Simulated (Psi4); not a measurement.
**CH3BCl2O (methoxydichloroborane) at PBE/def2-TZVP (density fitting, sweep point 7)**

Aim: the vertical ionisation energy of CH3BCl2O (methoxydichloroborane) at PBE/def2-TZVP (density fitting, sweep point 7), from 2 runs. 

The calculation is run with Psi4 1.11.

4 further runs of the same task are left out: 4 set aside as unsound or not needed. Runs told in other sessions of the task aren't counted.

### Step 1. The system as given

The species is CH3BCl2O (8 atoms), meant as a singlet with charge 0. SMILES: `COB(Cl)Cl`. Geometry: relaxed at PBE0-D4/def2-TZVP.

Bond lengths: C1–O2 1.417 Å, O2–B3 1.331 Å, B3–Cl4 1.752 Å, B3–Cl5 1.763 Å, C1–H6 1.090 Å, C1–H7 1.091 Å, C1–H8 1.091 Å. Angles: C1–O2–B3 126.0°, O2–B3–Cl4 118.1°, O2–B3–Cl5 123.2°, Cl4–B3–Cl5 118.7°, O2–C1–H6 107.8°, O2–C1–H7 111.7°, O2–C1–H8 108.7°, H6–C1–H7 109.9°, H6–C1–H8 109.2°, H7–C1–H8 109.6°.

### Step 2. The energy at PBE/def2-TZVP (density fitting, sweep point 7)

The input, ch3bcl2o.dat:

```
memory 1600 MB

molecule {
  0 1
  C     -0.32692262    -1.21717260     1.77709845
  O      0.00018897    -1.03386916    -0.87362039
  B      0.40251166     1.08375793    -2.16846073
  Cl     0.72357613     0.86114819    -5.45677316
  Cl     0.62701113     4.08313124    -0.73623730
  H      0.85434518    -2.76353548     2.45154170
  H      0.19690946     0.53290277     2.73103220
  H     -2.30319820    -1.65426625     2.16978354
  units au
  symmetry c1
}

set {
  puream true
  scf_type df
  dft_radial_points 150
  dft_spherical_points 974
}

E, wfn = energy("pbe/def2-TZVP", return_wfn=True)
print_variables()
```

On the command line:

```console
psi4 -i ch3bcl2o.dat -o ch3bcl2o.out -n 1
```

ch3bcl2o.out:

```text
[...]
  Running in c1 symmetry.
[...]
  Nuclear repulsion =  258.744131179342617
[...]
  Multiplicity = 1
[...]
  Nalpha       = 28
  Nbeta        = 28
[...]
    Number of basis functions: 185
[...]
   @DF-RKS iter   1: -1059.64721682665800    5.18863e-02   5.21208e-03 DIIS/ADIIS
[...]
   @DF-RKS iter   9: -1060.04536733927603   -6.33884e-07   7.90189e-07 DIIS
[...]
    Orbital Energies [Eh]
    ---------------------
    Doubly Occupied:
       1A   -100.664584     2A   -100.658116     3A    -18.798977
       4A     -9.948081     5A     -9.180398     6A     -9.173991
       7A     -7.000892     8A     -6.995507     9A     -6.994645
      10A     -6.993851    11A     -6.989078    12A     -6.987280
      13A     -6.606577    14A     -0.984305    15A     -0.782818
      16A     -0.754663    17A     -0.659935    18A     -0.502775
      19A     -0.443619    20A     -0.435620    21A     -0.431874
      22A     -0.370247    23A     -0.345723    24A     -0.306001
      25A     -0.303928    26A     -0.293674    27A     -0.283379
      28A     -0.273802
[...]
  @DF-RKS Final Energy: -1060.04536733927603
   => Energetics <=
    Nuclear Repulsion Energy =            258.7441311793426166
    One-Electron Energy =               -1975.9137185699141810
    Two-Electron Energy =                 732.3600606186533923
    DFT Exchange-Correlation Energy =     -75.2358405673579114
    Empirical Dispersion Energy =           0.0000000000000000
    VV10 Nonlocal Energy =                  0.0000000000000000
    Total Energy =                      -1060.0453673392760265
[...]
 Multipole Moments:
 ------------------------------------------------------------------------------------
     Multipole            Electronic (a.u.)      Nuclear  (a.u.)        Total (a.u.)
 ------------------------------------------------------------------------------------
 L = 1.  Multiply by 2.5417464519 to convert [e a0] to [Debye]
 Dipole X            :          1.3426642           -1.4856430           -0.1429788
 Dipole Y            :          4.5567484           -4.8950799           -0.3383315
 Dipole Z            :         -6.9140894            7.7744370            0.8603476
 Magnitude           :                                                    0.9354727
[...]
```

Run time: 48 s. Hardware: 1 thread of Intel Xeon 6975P-C (Granite Rapids), shared host; peak memory 1.3 GiB.

### Step 3. The doublet cation at the same level

The input, input.in:

```
memory 1.6 GB

molecule mol {
  1 2
  C     -0.32692262    -1.21717260     1.77709845
  O      0.00018897    -1.03386916    -0.87362039
  B      0.40251166     1.08375793    -2.16846073
  Cl     0.72357613     0.86114819    -5.45677316
  Cl     0.62701113     4.08313124    -0.73623730
  H      0.85434518    -2.76353548     2.45154170
  H      0.19690946     0.53290277     2.73103220
  H     -2.30319820    -1.65426625     2.16978354
  units au
  symmetry c1
}

set globals {
  basis                def2-TZVP
  reference            uks
  puream               true
  scf_type             df
  dft_radial_points    150
  dft_spherical_points 974
  maxiter              100
}

e_tot = energy('pbe')
```

On the command line:

```console
psi4 -n 1 input.in input.out
```

input.out:

```text
[...]
  Running in c1 symmetry.
[...]
  Nuclear repulsion =  258.744131179342617
[...]
  Multiplicity = 2
[...]
  Nalpha       = 28
  Nbeta        = 27
[...]
    Number of basis functions: 185
[...]
   @DF-UKS iter   1: -1059.27414049265940    4.24963e-01   4.98664e-03 ADIIS/DIIS
[...]
   @DF-UKS iter  35: -1059.65727622537838   -5.39912e-08   1.68829e-07 DIIS
[...]
   @S^2 Observed:                7.523680555E-01
[...]
    Orbital Energies [Eh]
    ---------------------
    Alpha Occupied:
       1A   -100.921216     2A   -100.917683     3A    -19.046999
       4A    -10.152272     5A     -9.433831     6A     -9.430610
       7A     -7.255072     8A     -7.251990     9A     -7.250980
      10A     -7.248577    11A     -7.245890    12A     -7.243412
      13A     -6.839134    14A     -1.221507    15A     -1.026594
      16A     -0.999353    17A     -0.874913    18A     -0.720628
      19A     -0.666811    20A     -0.662431    21A     -0.656738
      22A     -0.591836    23A     -0.570282    24A     -0.549432
      25A     -0.524779    26A     -0.523494    27A     -0.522259
      28A     -0.513826
    Alpha Virtual:
[...]
  @DF-UKS Final Energy: -1059.65727622537838
   => Energetics <=
    Nuclear Repulsion Energy =            258.7441311793426166
    One-Electron Energy =               -1962.6617187142271632
    Two-Electron Energy =                 719.1414954836554898
    DFT Exchange-Correlation Energy =     -74.8811841741492259
    Empirical Dispersion Energy =           0.0000000000000000
    VV10 Nonlocal Energy =                  0.0000000000000000
    Total Energy =                      -1059.6572762253783822
  UHF NO Occupations:
  HONO-2 :   26  A 1.9998002
  HONO-1 :   27  A 1.9993959
[...]
 Multipole Moments:
 ------------------------------------------------------------------------------------
     Multipole            Electronic (a.u.)      Nuclear  (a.u.)        Total (a.u.)
 ------------------------------------------------------------------------------------
 L = 1.  Multiply by 2.5417464519 to convert [e a0] to [Debye]
 Dipole X            :          1.2700966           -1.4856430           -0.2155464
 Dipole Y            :          4.3575559           -4.8950799           -0.5375240
 Dipole Z            :         -6.7367853            7.7744370            1.0376516
 Magnitude           :                                                    1.1883237
[...]
```

Run time: 4.4 min. Hardware: 1 thread of Intel Xeon 6975P-C (Granite Rapids), shared host; peak memory 1.3 GiB.

### Step 4. Summary of results

At PBE/def2-TZVP (density fitting, sweep point 7):

| quantity | value |
| --- | --- |
| singlet CH3BCl2O: total energy | -1060.04537 Eh |
| singlet CH3BCl2O: dipole moment | 2.38 D |
| singlet CH3BCl2O: HOMO energy | -7.45 eV |
| singlet CH3BCl2O: LUMO energy | -1.20 eV |
| singlet CH3BCl2O: HOMO–LUMO gap | 6.25 eV |
| doublet cation: total energy | -1059.65728 Eh |
| doublet cation: HOMO energy (highest over α and β) | -13.62 eV |
| doublet cation: LUMO energy (lowest over α and β) | -13.56 eV |
| doublet cation: ⟨S²⟩ | 0.752 |
| vertical ionisation energy (to the doublet cation) | 10.560 eV |

What this shows: The vertical ionisation energy comes to 10.56 eV (244 kcal/mol). The negative HOMO energy of the first species, 7.45 eV, lies 3.11 eV below that difference.
